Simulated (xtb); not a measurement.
# C3H6BCl (SMILES ClC1BCC1) at GFN1-xTB

What is the vertical electron affinity of C3H6BCl at GFN1-xTB? 

Program for the calculation: xtb 6.7.1 later snapshot.

2 further runs of the same task are left out: 2 set aside as unsound or not needed.

**1. The structure to begin with**

C3H6BCl has 11 atoms, charge 0, and is taken as a singlet. As SMILES, `ClC1BCC1`. The shape was relaxed beforehand at GFN2-xTB.

Bond lengths: Cl1–C2 1.792 Å, C2–B3 1.580 Å, B3–C4 1.575 Å, C2–C5 1.543 Å, C4–C5 1.546 Å, C2–H6 1.091 Å, B3–H7 1.163 Å, C4–H8 1.089 Å, C4–H9 1.089 Å, C5–H10 1.088 Å, C5–H11 1.087 Å. Some angles: Cl1–C2–B3 120.3°, Cl1–C2–C5 116.1°, B3–C2–C5 87.4°, C2–B3–C4 89.1°, B3–C4–C5 87.5°, C2–C5–C4 91.5°, Cl1–C2–H6 105.2°, B3–C2–H6 116.5°, C5–C2–H6 110.8°, C2–B3–H7 133.8°.

**2. Energy and forces at GFN1-xTB**

Contents of struc.xyz:

```xyz
11
start
Cl    -1.17579     2.21911     0.79368
C     -0.83838     0.49881     0.42271
B     -0.60054     0.03618    -1.06960
C      0.63497    -0.81027    -0.58360
C      0.59170     0.00678     0.72782
H     -1.57383    -0.06728     0.99636
H     -1.00454     0.39661    -2.09880
H      1.56654    -0.74634    -1.14467
H      0.45375    -1.86699    -0.39544
H      0.70657    -0.55127     1.65495
H      1.30485     0.82757     0.71718
```

Started as:

```console
$ xtb struc.xyz --grad --gfn 1 --json -P 1 | tee struc.out
```

Standard output:

```text
* xtb version 6.7.1
[...]
          :  # basis functions                  38          :
[...]
          :  # electrons                        28          :
[...]
          :  Hamiltonian                  GFN1-xTB          :
[...]
          :  net charge                          0          :
          :  unpaired electrons                  0          :
[...]
   *** convergence criteria satisfied after 9 iterations ***
[...]
         ::                     SUMMARY                     ::
         :::::::::::::::::::::::::::::::::::::::::::::::::::::
         :: total energy             -15.196176921317 Eh    ::
         :: gradient norm              0.018618885973 Eh/a0 ::
         :: HOMO-LUMO gap              3.755542210018 eV    ::
         ::.................................................::
         :: SCC energy               -15.348272657972 Eh    ::
         :: -> electrostatic           0.004533097277 Eh    ::
         :: repulsion energy           0.155901606543 Eh    ::
         :: dispersion energy         -0.003805869888 Eh    ::
         :: halogen bond corr.         0.000000000000 Eh    ::
         :: add. restraining           0.000000000000 Eh    ::
         :: total charge              -0.000000000000 e     ::
         :::::::::::::::::::::::::::::::::::::::::::::::::::::
[...]
        14        2.0000           -0.4309160             -11.7258 (HOMO)
        15                         -0.2929023              -7.9703 (LUMO)
[...]
     #   Z sym  total        # sym  WBO       # sym  WBO       # sym  WBO
 ---------------------------------------------------------------------------
     1  17      1.004 --     2      0.911
     2   6      3.906 --     3      1.017     5      0.984     6      0.964
                             1      0.911
     3   5      3.151 --     4      1.031     2      1.017     7      0.958
     4   6      3.978 --     3      1.031     5      0.989     8      0.961
                             9      0.956
     5   6      3.993 --     4      0.989     2      0.984    11      0.982
                            10      0.979
     6   1      1.013 --     2      0.964
     7   1      0.998 --     3      0.958
     8   1      1.003 --     4      0.961
     9   1      1.002 --     4      0.956
    10   1      1.007 --     5      0.979
[...]
          | TOTAL ENERGY              -15.196176921317 Eh   |
          | GRADIENT NORM               0.018618885973 Eh/α |
          | HOMO-LUMO GAP               3.755542210018 eV   |
           -------------------------------------------------
[...]
```

Standard error:

```text
normal termination of xtb
```

Wall time 0.021 s (1 thread of Arm Neoverse V2, shared host).

**3. The doublet anion: the energy at GFN1-xTB**

Contents of detailed.inp:

```
$chrg -1
$spin 1
$end
```

Contents of coord:

```
$coord
     -2.221924859526      4.193504471240      1.499845389497  cl
     -1.584314257542      0.942612398498      0.798808019867  c
     -1.134852347431      0.068362732284     -2.021254842352  b
      1.199925066532     -1.531192166453     -1.102838497153  c
      1.118143389037      0.012821791756      1.375376688573  c
     -2.974101997541     -0.127142663391      1.882856970163  h
     -1.898303591505      0.749478609109     -3.966159080091  h
      2.960331563271     -1.410383865032     -2.163109023623  h
      0.857459449597     -3.528094108237     -0.747282747353  h
      1.335223787877     -1.041751210449      3.127404139676  h
      2.465812913170      1.563880648957      1.355279451237  h
$end
```

Started as:

```console
$ xtb coord --gfn 1 -v --input detailed.inp > xtb.out
```

Standard output:

```text
* xtb version 6.7.1
[...]
          :  # basis functions                  38          :
[...]
          :  # electrons                        29          :
[...]
          :  Hamiltonian                  GFN1-xTB          :
[...]
          :  net charge                         -1          :
          :  unpaired electrons                  1          :
[...]
   *** convergence criteria satisfied after 10 iterations ***
[...]
         ::                     SUMMARY                     ::
         :::::::::::::::::::::::::::::::::::::::::::::::::::::
         :: total energy             -15.364928293925 Eh    ::
         :: gradient norm              0.078122180343 Eh/a0 ::
         :: HOMO-LUMO gap              2.032810788806 eV    ::
         ::.................................................::
         :: HOMO orbital eigv.        -1.427538589898 eV    ::
         :: LUMO orbital eigv.         0.605272198909 eV    ::
         ::.................................................::
         :: SCC energy               -15.517024287896 Eh    ::
         :: -> electrostatic           0.097746984209 Eh    ::
         :: repulsion energy           0.155901863599 Eh    ::
         :: dispersion energy         -0.003805869627 Eh    ::
         :: halogen bond corr.         0.000000000000 Eh    ::
         :: add. restraining           0.000000000000 Eh    ::
         :: total charge              -1.000000000000 e     ::
         ::.................................................::
[...]
        15        1.0000           -0.0524611              -1.4275 (HOMO)
        16                          0.0222433               0.6053 (LUMO)
[...]
     #   Z sym  total        # sym  WBO       # sym  WBO       # sym  WBO
 ---------------------------------------------------------------------------
     1  17      0.900 --     2      0.733     3      0.109
     2   6      3.841 --     3      1.091     5      0.999     6      0.980
                             1      0.733
     3   5      3.245 --     2      1.091     4      0.975     7      0.955
                             1      0.109
     4   6      3.948 --     5      0.990     3      0.975     8      0.972
                             9      0.971
     5   6      3.994 --     2      0.999     4      0.990    11      0.984
                            10      0.980
     6   1      1.039 --     2      0.980
     7   1      0.991 --     3      0.955
     8   1      1.016 --     4      0.972
     9   1      1.029 --     4      0.971
[...]
          | TOTAL ENERGY              -15.364928293925 Eh   |
          | GRADIENT NORM               0.078122180343 Eh/α |
          | HOMO-LUMO GAP               2.032810788806 eV   |
           -------------------------------------------------
[...]
```

Standard error:

```text
normal termination of xtb
```

It took 0.022 s on 1 thread of Arm Neoverse V2, shared host.

**4. Results**

At GFN1-xTB:

```
                                         quantity         value
                    singlet C3H6BCl: total energy  -15.19618 Eh
                   singlet C3H6BCl: dipole moment        2.50 D
                     singlet C3H6BCl: HOMO energy     -11.73 eV
                     singlet C3H6BCl: LUMO energy      -7.97 eV
                   singlet C3H6BCl: HOMO–LUMO gap       3.76 eV
               singlet C3H6BCl: dispersion energy  -9.99 kJ/mol
        singlet C3H6BCl: largest force on an atom    0.618 eV/Å
                      doublet anion: total energy  -15.36493 Eh
       doublet anion: HOMO energy (partly filled)      -1.43 eV
                       doublet anion: LUMO energy       0.61 eV
                 doublet anion: dispersion energy  -9.99 kJ/mol
vertical electron affinity (to the doublet anion)      4.592 eV
```

In words: At fixed nuclei the extra electron is bound by 4.59 eV (443 kJ/mol). The largest force (singlet C3H6BCl) is 0.62 eV/Å: the shape isn't a stationary point for this species at this level. A minimal valence basis can't be trusted even for the sign of an electron affinity. xTB total energies overstate such differences by several eV unless an empirical shift is taken off; none is applied here. Mulliken charges (singlet C3H6BCl) run from -0.18 on Cl1 to +0.22 on B3. Mulliken charges (doublet anion) run from -0.42 on Cl1 to +0.08 on C2.
